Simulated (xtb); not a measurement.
**GFN2-xTB run of CH3FGaI (SMILES F[CH2][GaH][I])**

What is the vertical ionisation energy of CH3FGaI at GFN2-xTB? 

The results are computed with xtb 6.7.1.

19 further runs of the same task are left out: 19 set aside as unsound or not needed.

## 1. Starting point

CH3FGaI: 7 atoms, total charge 0, spin state singlet. As SMILES, `F[CH2][GaH][I]`. Geometry: a GFN2-xTB relaxation, a rough one for these elements and not checked as a minimum. This is one conformer, not always the lowest.

Bond lengths: F1–C2 1.450 Å, C2–Ga3 2.020 Å, Ga3–I4 2.497 Å, C2–H5 1.095 Å, C2–H6 1.093 Å, Ga3–H7 1.546 Å. Angles: F1–C2–Ga3 83.6°, C2–Ga3–I4 120.4°, F1–C2–H5 105.2°, F1–C2–H6 105.2°, Ga3–C2–H5 120.4°, Ga3–C2–H6 124.3°, C2–Ga3–H7 119.4°, I4–Ga3–H7 118.8°, H5–C2–H6 110.1°.

## 2. Energy and gradient at GFN2-xTB

coord reads:

```
$coord
      1.045113033224      2.671675897735      0.481540011077  f
      0.036509508728      0.538628637302      1.874872877286  c
      0.203240044704     -1.206816897709     -1.516297345138  ga
     -3.685400580029     -1.699392909353     -4.143507987161  i
     -1.776777194157      1.190357383163      2.629988539425  h
      1.371960063740      0.218395648223      3.416454757972  h
      2.805374021052     -1.712866656622     -2.743050853462  h
$end
```

On the command line:

```bash
$ xtb --gfn 2 -u 0 --grad -- coord > out.txt
```

Output, cut to the lines that bear on the results:

```text
* xtb version 6.7.1
[...]
          :  # basis functions                  31          :
[...]
          :  # electrons                        24          :
[...]
          :  Hamiltonian                  GFN2-xTB          :
[...]
          :  net charge                          0          :
          :  unpaired electrons                  0          :
[...]
   *** convergence criteria satisfied after 13 iterations ***
[...]
         ::                     SUMMARY                     ::
         :::::::::::::::::::::::::::::::::::::::::::::::::::::
         :: total energy             -13.457080764969 Eh    ::
         :: gradient norm              0.000807299465 Eh/a0 ::
         :: HOMO-LUMO gap              4.449634612026 eV    ::
         ::.................................................::
         :: SCC energy               -13.510611150553 Eh    ::
         :: -> isotropic ES            0.022616529223 Eh    ::
         :: -> anisotropic ES         -0.003728885849 Eh    ::
         :: -> anisotropic XC         -0.012496722258 Eh    ::
         :: -> dispersion             -0.004047804024 Eh    ::
         :: repulsion energy           0.053530385585 Eh    ::
         :: add. restraining           0.000000000000 Eh    ::
         :: total charge               0.000000000000 e     ::
         :::::::::::::::::::::::::::::::::::::::::::::::::::::
[...]
        12        2.0000           -0.4329367             -11.7808 (HOMO)
        13                         -0.2694156              -7.3312 (LUMO)
[...]
     #   Z          covCN         q      C6AA      α(0)
     1   9          1.119    -0.205    11.276     3.968
     2   6          3.482     0.014    22.237     7.044
     3  31          2.960     0.107   216.028    32.961
     4  53          0.855    -0.043   374.859    33.423
     5   1          0.924     0.079     1.985     2.204
     6   1          0.924     0.077     2.013     2.219
     7   1          0.907    -0.029     3.617     2.975
[...]
     #   Z sym  total        # sym  WBO       # sym  WBO       # sym  WBO
 ---------------------------------------------------------------------------
     1   9      1.187 --     2      0.845     3      0.320
     2   6      3.747 --     6      0.945     5      0.937     1      0.845
                             3      0.806     7      0.123
     3  31      3.236 --     4      1.269     2      0.806     7      0.763
                             1      0.320
     4  53      1.480 --     3      1.269     7      0.111
     5   1      0.994 --     2      0.937
     6   1      0.994 --     2      0.945
     7   1      0.999 --     3      0.763     2      0.123     4      0.111
 ---------------------------------------------------------------------------
[...]
molecular dipole:
                 x           y           z       tot (Debye)
 q only:       -0.151      -0.435       0.493
   full:        1.424      -0.220       1.531       5.345
molecular quadrupole (traceless):
[...]
          | TOTAL ENERGY              -13.457080764969 Eh   |
          | GRADIENT NORM               0.000807299465 Eh/α |
          | HOMO-LUMO GAP               4.449634612026 eV   |
           -------------------------------------------------
[...]
```

Standard error:

```text
normal termination of xtb
```

It took 0.04 s on 1 thread of Arm Neoverse N1, shared host.

## 3. The doublet cation, same level

coord is that of step 2.

On the command line:

```bash
$ xtb coord --json --grad -c 1 -u 1 > out.txt
```

Output, cut to the lines that bear on the results:

```text
* xtb version 6.7.1
[...]
          :  # basis functions                  31          :
[...]
          :  # electrons                        23          :
[...]
          :  Hamiltonian                  GFN2-xTB          :
[...]
          :  net charge                          1          :
          :  unpaired electrons                  1          :
[...]
   *** convergence criteria satisfied after 27 iterations ***
[...]
         ::                     SUMMARY                     ::
         :::::::::::::::::::::::::::::::::::::::::::::::::::::
         :: total energy             -12.917062059670 Eh    ::
         :: gradient norm              0.052722478518 Eh/a0 ::
         :: HOMO-LUMO gap              4.702631381780 eV    ::
         ::.................................................::
         :: SCC energy               -12.970592445255 Eh    ::
         :: -> isotropic ES            0.129344574006 Eh    ::
         :: -> anisotropic ES         -0.002234048220 Eh    ::
         :: -> anisotropic XC         -0.002548690927 Eh    ::
         :: -> dispersion             -0.003441403096 Eh    ::
         :: repulsion energy           0.053530385585 Eh    ::
         :: add. restraining           0.000000000000 Eh    ::
         :: total charge               1.000000000366 e     ::
         :::::::::::::::::::::::::::::::::::::::::::::::::::::
[...]
        12        1.1206           -0.6458194             -17.5736 (HOMO)
        13                         -0.4730008             -12.8710 (LUMO)
[...]
     #   Z          covCN         q      C6AA      α(0)
     1   9          1.119    -0.097    10.212     3.776
     2   6          3.482     0.041    21.729     6.963
     3  31          2.960     0.319   210.671    32.550
     4  53          0.855     0.224   355.739    32.560
     5   1          0.924     0.185     1.179     1.698
     6   1          0.924     0.191     1.144     1.673
     7   1          0.907     0.136     1.493     1.912
[...]
molecular dipole:
                 x           y           z       tot (Debye)
 q only:       -0.546      -0.973      -0.616
   full:        0.317      -1.002      -0.137       2.693
molecular quadrupole (traceless):
[...]
          | TOTAL ENERGY              -12.917062059670 Eh   |
          | GRADIENT NORM               0.052722478518 Eh/α |
          | HOMO-LUMO GAP               4.702631381780 eV   |
           -------------------------------------------------
[...]
```

Standard error:

```text
normal termination of xtb
```

Run time: 0.038 s. Hardware: 1 thread of Arm Neoverse N1, shared host.

## 4. Outcome

At GFN2-xTB:

| quantity | value |
| --- | --- |
| singlet CH3FGaI: total energy | -13.45708 Eh |
| singlet CH3FGaI: dipole moment | 5.34 D |
| singlet CH3FGaI: HOMO energy | -11.78 eV |
| singlet CH3FGaI: LUMO energy | -7.33 eV |
| singlet CH3FGaI: HOMO–LUMO gap | 4.45 eV |
| singlet CH3FGaI: dispersion energy | -10.63 kJ/mol |
| singlet CH3FGaI: largest force on an atom | 0.029 eV/Å |
| singlet CH3FGaI: mean polarisability (D4 model) | 84.8 bohr³ |
| doublet cation: total energy | -12.91706 Eh |
| doublet cation: HOMO energy (partly filled) | -17.57 eV |
| doublet cation: LUMO energy | -12.87 eV |
| doublet cation: dispersion energy | -9.04 kJ/mol |
| doublet cation: largest force on an atom | 2.100 eV/Å |
| doublet cation: mean polarisability (D4 model) | 81.1 bohr³ |
| vertical ionisation energy (to the doublet cation) | 14.695 eV |

In words: The vertical ionisation energy comes to 14.69 eV (339 kcal/mol). xTB total energies overstate such differences by several eV unless an empirical shift is taken off; none is applied here. Mulliken charges (singlet CH3FGaI) run from -0.20 on F1 to +0.11 on Ga3.
